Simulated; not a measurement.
# WSi (triplet): trial inputs and their diagnosis

2 inputs are run for WSi (triplet) as typed; the log has to tell whether the result can be used and what must change.

Computed with an electronic-structure code, Gaussian basis. Level: the settings change from run to run.

## Step 1: The system

The geometry is a PBE0/def2-TZVP stationary point (not a proven minimum). No spin-orbit coupling is included. Elements past krypton take def2 core potentials. Outer-core shells of the metal stay frozen.

2 atoms, charge 0, spin multiplicity 3.

Atoms are counted from 1 here; the program's logs count them from 0.

Bond lengths: W1–Si2 2.218 Å.

## Step 2: Input 1

File in.yaml:

```yaml
crystal:
  periodic: [false, false, false]
  atoms:
    - {symbol: W, position_ang: [0.000000, 0.000000, 0.000000]}
    - {symbol: Si, position_ang: [0.000000, 0.000000, 2.218234]}
basis:
  gaussian: {orbitals: def2-SVP}
magnetization: {spin_polarized: false, initial_magnetization: 2}
correlation: {method: sc_nevpt2, electrons: outside_noble_gas}
accuracy: high
scf: {lower_state_search: light}
output: {forces: true}
```

Started as:

```sh
> dft run in.yaml --threads 1 --pin off --events-out ev --progress --plain --max-ram 2393MiB
```

Output:

```text
Error: this correlation method needs an active space: name one as the reference
```


**Diagnosis.** The run was refused. This method needs an active space and has none. Fix: add an active_space block.

## Step 3: Input 2

File in.yaml:

```yaml
crystal:
  periodic: [false, false, false]
  atoms:
    - {symbol: W, position_ang: [0.000000, 0.000000, 0.000000]}
    - {symbol: Si, position_ang: [0.000000, 0.000000, 2.218234]}
basis:
  gaussian: {orbitals: def2-SVP, fitting: {mean_field: def2-universal-jkfit}}
correlation: {method: fic_mrcisd_q, electrons: outside_noble_gas, active_space: {window: {electrons: 4, orbitals: 4}}}
magnetization: {spin_polarized: true, initial_magnetization: 2}
```

The command is unchanged.

Output:

```text
Error: invalid value for `correlation.active_space`: it starts from restricted Hartree–Fock orbitals; set hamiltonian.xc: hf without magnetization.spin_polarized
```


What is wrong: The run was refused. An active space is asked on unrestricted orbitals. To mend it, drop spin_polarized: true.

## Step 4: How the runs ended

| input | level | ended | cause | time |
| --- | --- | --- | --- | --- |
| 1 | 'sc_nevpt2'/def2-SVP | refused | this method needs an active space and has none | 0.03 s |
| 2 | MRCISD+Q(4,4)/def2-SVP | refused | an active space is asked on unrestricted orbitals | 0.03 s |

2 refused.
